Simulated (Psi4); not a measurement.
# NaBr (SMILES [Na][Br]) at CCSD/6-31G (sweep point 3)

Aim: the vertical ionisation energy of NaBr at CCSD/6-31G (sweep point 3), from 2 runs. The job is set up through a Python script.

Program for the calculation: Psi4 1.11.

## Step 1: The molecule

NaBr has 2 atoms, charge 0, and is taken as a singlet. SMILES: `[Na][Br]`. The coordinates come from a PBE0-D4/def2-TZVP relaxation.

Bond lengths: Na1–Br2 2.507 Å.

## Step 2: The energy at CCSD/6-31G (sweep point 3)

brna.py

```python
import psi4

psi4.set_memory(1600000000)
psi4.set_num_threads(1)
psi4.core.set_output_file('psi4.out', False)

mol = psi4.geometry("""
Na     1.067110    -0.379380     0.537360
Br    -1.067110     0.379380    -0.537360
symmetry c1
""")

psi4.set_options({
    'puream': True,
    'scf_type': 'pk',
    'num_frozen_docc': 10,
})

e, wfn = psi4.energy("ccsd/6-31G", molecule=mol, return_wfn=True)
print(f'ccsd/6-31G energy: {e:.10f} Eh')
```

The run is started by

```bash
$ python brna.py
```

psi4.out:

```text
=> Loading Basis Set <=

    Name: 6-31G
    Role: ORBITAL
    Keyword: BASIS

         ---------------------------------------------------------
                                   SCF
                              RHF Reference
                        1 Threads,   1525 MiB Core
         ---------------------------------------------------------

  ==> Geometry <==

    Molecular point group: c1
    Full point group: C_inf_v

    Geometry (in Angstrom), charge = 0, multiplicity = 1:

       Center              X                  Y                   Z               Mass
    ------------   -----------------  -----------------  -----------------  -----------------
         NA           0.000000000000     0.000000000000     1.941528489163    22.989769282000
         BR          -0.000000000000    -0.000000000000    -0.565588345848    78.918337600000

  Running in c1 symmetry.

  Rotational constants: A = ************  B =      0.15064  C =      0.15064 [cm^-1]
  Rotational constants: A = ************  B =   4516.10724  C =   4516.10724 [MHz]
  Nuclear repulsion =   81.261959260460401

  Charge       = 0
  Multiplicity = 1
  Electrons    = 46
  Nalpha       = 23
  Nbeta        = 23

  ==> Algorithm <==

  SCF Algorithm Type is PK.
  DIIS enabled.
  MOM disabled.
  Fractional occupation disabled.
  Guess Type is SAD.
  Energy threshold   = 1.00e-08
  Density threshold  = 1.00e-08
  Integral threshold = 1.00e-12

  ==> Primary Basis <==

  Basis Set: 6-31G
    Blend: 6-31G
    Number of shells: 18
    Number of basis functions: 40
    Number of Cartesian functions: 42
    Spherical Harmonics?: true
    Max angular momentum: 2

  ==> Integral Setup <==

  Using in-core PK algorithm.
   Calculation information:
      Number of atoms:                   2
      Number of AO shells:              18
      Number of primitives:             68
      Number of atomic orbitals:        42
      Number of basis functions:        40

      Integral cutoff                 1.00e-12
      Number of threads:                 1

  Performing in-core PK
  Using 673220 doubles for integral storage.
  We computed 13529 shell quartets total.
  Whereas there are 14706 unique shell quartets.

  ==> DiskJK: Disk-Based J/K Matrices <==

    J tasked:                  Yes
    K tasked:                  Yes
    wK tasked:                  No
    Memory [MiB]:             1144
    Schwarz Cutoff:          1E-12

  Minimum eigenvalue in the overlap matrix is 4.9050716943E-02.
  Reciprocal condition number of the overlap matrix is 1.5635989360E-02.
    Using symmetric orthogonalization.

  ==> Pre-Iterations <==

  SCF Guess: Superposition of Atomic Densities via on-the-fly atomic UHF (no occupation information).

   -------------------------
    Irrep   Nso     Nmo
   -------------------------
     A         40      40
   -------------------------
    Total      40      40
   -------------------------

  ==> Iterations <==

                        Total Energy        Delta E     RMS |[F,P]|

   @RHF iter SAD: -2731.88814422523637   -2.73189e+03   0.00000e+00
   @RHF iter   1: -2733.73268914815526   -1.84454e+00   2.80490e-02 ADIIS/DIIS
   @RHF iter   2: -2733.92554961931273   -1.92860e-01   1.46905e-02 ADIIS/DIIS
   @RHF iter   3: -2733.97429975888735   -4.87501e-02   7.92414e-04 ADIIS/DIIS
   @RHF iter   4: -2733.97446097260445   -1.61214e-04   4.57096e-05 DIIS
   @RHF iter   5: -2733.97446786891214   -6.89631e-06   1.19237e-05 DIIS
   @RHF iter   6: -2733.97446849238577   -6.23474e-07   2.33245e-06 DIIS
   @RHF iter   7: -2733.97446852537905   -3.29933e-08   4.22552e-07 DIIS
   @RHF iter   8: -2733.97446852624762   -8.68567e-10   5.64026e-08 DIIS
   @RHF iter   9: -2733.97446852626172   -1.40972e-11   6.42555e-09 DIIS
  Energy and wave function converged.

  ==> Post-Iterations <==

    Orbital Energies [Eh]
    ---------------------

    Doubly Occupied:

       1A   -489.854925     2A    -65.032411     3A    -58.390663
       4A    -58.390279     5A    -58.390279     6A    -40.540127
       7A     -9.705862     8A     -7.315903     9A     -7.313550
      10A     -7.313550    11A     -3.033415    12A     -3.032692
      13A     -3.032692    14A     -3.030690    15A     -3.030690
      16A     -2.854971    17A     -1.577414    18A     -1.576363
      19A     -1.576363    20A     -0.881256    21A     -0.344683
      22A     -0.327762    23A     -0.327762

    Virtual:

      24A     -0.020438    25A      0.039403    26A      0.039403
      27A      0.076391    28A      0.130101    29A      0.186698
      30A      0.186698    31A      0.269919    32A      0.563936
      33A      0.586606    34A      0.586606    35A      0.682931
      36A      4.540331    37A      4.540331    38A      4.542633
      39A      4.542633    40A      4.547093

    Final Occupation by Irrep:
              A
    DOCC [    23 ]
    NA   [    23 ]
    NB   [    23 ]

  @RHF Final Energy: -2733.97446852626172

   => Energetics <=

    Nuclear Repulsion Energy =             81.2619592604604009
    One-Electron Energy =               -3976.7242514437730279
    Two-Electron Energy =                1161.4878236570507397
    Total Energy =                      -2733.9744685262617168

Computation Completed

Properties will be evaluated at   0.000000,   0.000000,   0.000000 [a0]

Properties computed using the SCF density matrix

 Multipole Moments:

 ------------------------------------------------------------------------------------
     Multipole            Electronic (a.u.)      Nuclear  (a.u.)        Total (a.u.)
 ------------------------------------------------------------------------------------

 L = 1.  Multiply by 2.5417464519 to convert [e a0] to [Debye]
 Dipole X            :         -0.0000000            0.0000000           -0.0000000
 Dipole Y            :          0.0000000            0.0000000            0.0000000
 Dipole Z            :          1.0621479            2.9502806            4.0124286
 Magnitude           :                                                    4.0124286

 ------------------------------------------------------------------------------------

	total time  =          1 seconds =       0.02 minutes
 MINTS: Wrapper to libmints.

   Calculation information:
      Number of threads:                 1
      Number of atoms:                   2
      Number of AO shells:              18
      Number of SO shells:              18
      Number of primitives:             68
      Number of atomic orbitals:        42
      Number of basis functions:        40

      Number of irreps:                  1
      Integral cutoff                 1.00e-12
      Number of functions per irrep: [  40 ]

 OEINTS: Overlap, kinetic, potential, dipole, and quadrupole integrals
         stored in file 35.

      Computing two-electron integrals...done
      Computed 72789 non-zero two-electron integrals.
        Stored in file 33.

	Wfn Parameters:
	--------------------
	Wavefunction         = CCSD
	Number of irreps     = 1
	Number of MOs        = 40
	Number of active MOs = 30
	AO-Basis             = NONE
	Semicanonical        = false
	Reference            = RHF
	Print Level          = 1

	IRREP	# MOs	# FZDC	# DOCC	# SOCC	# VIRT	# FZVR
	-----	-----	------	------	------	------	------
	 A	   40	    10	    13	    0	    17	    0
	Transforming integrals...
	IWL integrals will be deleted.
	(OO|OO)...
	Presorting SO-basis two-electron integrals.
	Sorting File: SO Ints (nn|nn) nbuckets = 1
	Constructing frozen core operators
	Starting first half-transformation.
	Sorting half-transformed integrals.
	First half integral transformation complete.
	Starting second half-transformation.
	Two-electron integral transformation complete.
	(OO|OV)...
	Starting second half-transformation.
	Two-electron integral transformation complete.
	(OO|VV)...
	Starting second half-transformation.
	Two-electron integral transformation complete.
	(OV|OO)...
	Starting first half-transformation.
	Sorting half-transformed integrals.
	First half integral transformation complete.
	Starting second half-transformation.
	Two-electron integral transformation complete.
	(OV|OV)...
	Starting second half-transformation.
	Two-electron integral transformation complete.
	(OV|VV)...
	Starting second half-transformation.
	Two-electron integral transformation complete.
	(VV|OO)...
	Starting first half-transformation.
	Sorting half-transformed integrals.
	First half integral transformation complete.
	Starting second half-transformation.
	Two-electron integral transformation complete.
	(VV|OV)...
	Starting second half-transformation.
	Two-electron integral transformation complete.
	(VV|VV)...
	Starting second half-transformation.
	Two-electron integral transformation complete.
	Frozen core energy     =  -2580.03840335557788

	Size of irrep 0 of <ab|cd> integrals:      0.084 (MW) /      0.668 (MB)
	Total:                                     0.084 (MW) /      0.668 (MB)

	Size of irrep 0 of <ia|bc> integrals:      0.064 (MW) /      0.511 (MB)
	Total:                                     0.064 (MW) /      0.511 (MB)

	Size of irrep 0 of tijab amplitudes:       0.049 (MW) /      0.391 (MB)
	Total:                                     0.049 (MW) /      0.391 (MB)

	Nuclear Rep. energy          =     81.26195926046040
	SCF energy                   =  -2733.97446852626172
	One-electron energy          =   -421.14254172125112
	Two-electron energy          =    185.94451729010692
	Reference energy             =  -2733.97446852626172

	total time  =          1 seconds =       0.02 minutes
            **************************
            *                        *
            *        CCENERGY        *
            *                        *
            **************************

    Nuclear Rep. energy (wfn)     =   81.261959260460401
    SCF energy          (wfn)     = -2733.974468526261717
    Reference energy    (file100) = -2733.974468526261717

    Input parameters:
    -----------------
    Wave function   =     CCSD
    Reference wfn   =     RHF
    Brueckner       =     No
    Memory (Mbytes) =     1600.0
    Maxiter         =     50
    R_Convergence   =     1.0e-07
    E_Convergence   =     1.0e-06
    Restart         =     Yes
    DIIS            =     Yes
    AO Basis        =     NONE
    ABCD            =     NEW
    Cache Level     =     2
    Cache Type      =     LOW
    Print Level     =     1
    Num. of threads =     1
    # Amps to Print =     10
    Print MP2 Amps? =     No
    Analyze T2 Amps =     No
    Print Pair Ener =     No
    Local CC        =     No
    SCS-MP2         =     False
    SCSN-MP2        =     False
    SCS-CCSD        =     False

MP2 correlation energy -0.1681980744207151
                Solving CC Amplitude Equations
                ------------------------------
  Iter             Energy              RMS        T1Diag      D1Diag    New D1Diag    D2Diag
  ----     ---------------------    ---------   ----------  ----------  ----------   --------
     0        -0.168198074420715    0.000e+00    0.000000    0.000000    0.000000    0.068816
     1        -0.163200727737449    3.313e-02    0.005004    0.016517    0.016517    0.077080
     2        -0.166156927183434    1.189e-02    0.006381    0.021879    0.021879    0.082982
     3        -0.166368786198185    5.606e-03    0.007604    0.026658    0.026658    0.085039
     4        -0.166190128272248    1.703e-03    0.007962    0.028268    0.028268    0.085570
     5        -0.166196410047170    6.495e-04    0.008074    0.028934    0.028934    0.085673
     6        -0.166216702218155    2.069e-04    0.008104    0.029164    0.029164    0.085681
     7        -0.166210858498593    7.281e-05    0.008109    0.029245    0.029245    0.085683
     8        -0.166209304783379    2.241e-05    0.008109    0.029262    0.029262    0.085686
     9        -0.166210314282340    7.623e-06    0.008109    0.029269    0.029269    0.085688
    10        -0.166210118493259    2.577e-06    0.008109    0.029270    0.029270    0.085689
    11        -0.166210159312880    6.209e-07    0.008109    0.029270    0.029270    0.085689
    12        -0.166210167485420    1.686e-07    0.008109    0.029270    0.029270    0.085689
    13        -0.166210162908746    4.768e-08    0.008109    0.029270    0.029270    0.085689

    Iterations converged.

    Largest TIA Amplitudes:
             10   0         0.0238070264
             11   1         0.0182754451
             12   2         0.0182754451
             10   7         0.0105610358
             10   3         0.0100293492
             10   4         0.0072263366
             11   6         0.0071611508
             12   5         0.0071611508
             11   9         0.0043197781
             12  10         0.0043197781

    Largest TIjAb Amplitudes:
     11  11   9   9        -0.0390361041
     12  12  10  10        -0.0390361041
     11  12   9  10        -0.0264312947
     12  11  10   9        -0.0264312947
     10  10   7   7        -0.0234531061
     10  10   8   8        -0.0231919802
     10  10  11  11        -0.0197806810
     10  11  11   9        -0.0175835637
     10  12  11  10        -0.0175835637
     11  10   9  11        -0.0175835637

    SCF energy       (wfn)                    = -2733.974468526261717
    Reference energy (file100)                = -2733.974468526261717

    Opposite-spin MP2 correlation energy      =   -0.112121154736110
    Same-spin MP2 correlation energy          =   -0.056076919684605
    Singles MP2 correlation energy            =   -0.000000000000000
    MP2 correlation energy                    =   -0.168198074420715
      * MP2 total energy                      = -2734.142666600682333

    Opposite-spin CCSD correlation energy     =   -0.114691126261887
    Same-spin CCSD correlation energy         =   -0.051519036646859
    Singles CCSD correlation energy           =    0.000000000000000
    CCSD correlation energy                   =   -0.166210162908746
      * CCSD total energy                     = -2734.140678689170272
```

Standard output:

```text
ccsd/6-31G energy: -2734.1406786892 Eh
```

Wall time 4.5 s (1 thread of Intel Xeon at 2.70GHz, shared host); peak memory 0.21 GiB.

(Part 1 of 2 ends here.)
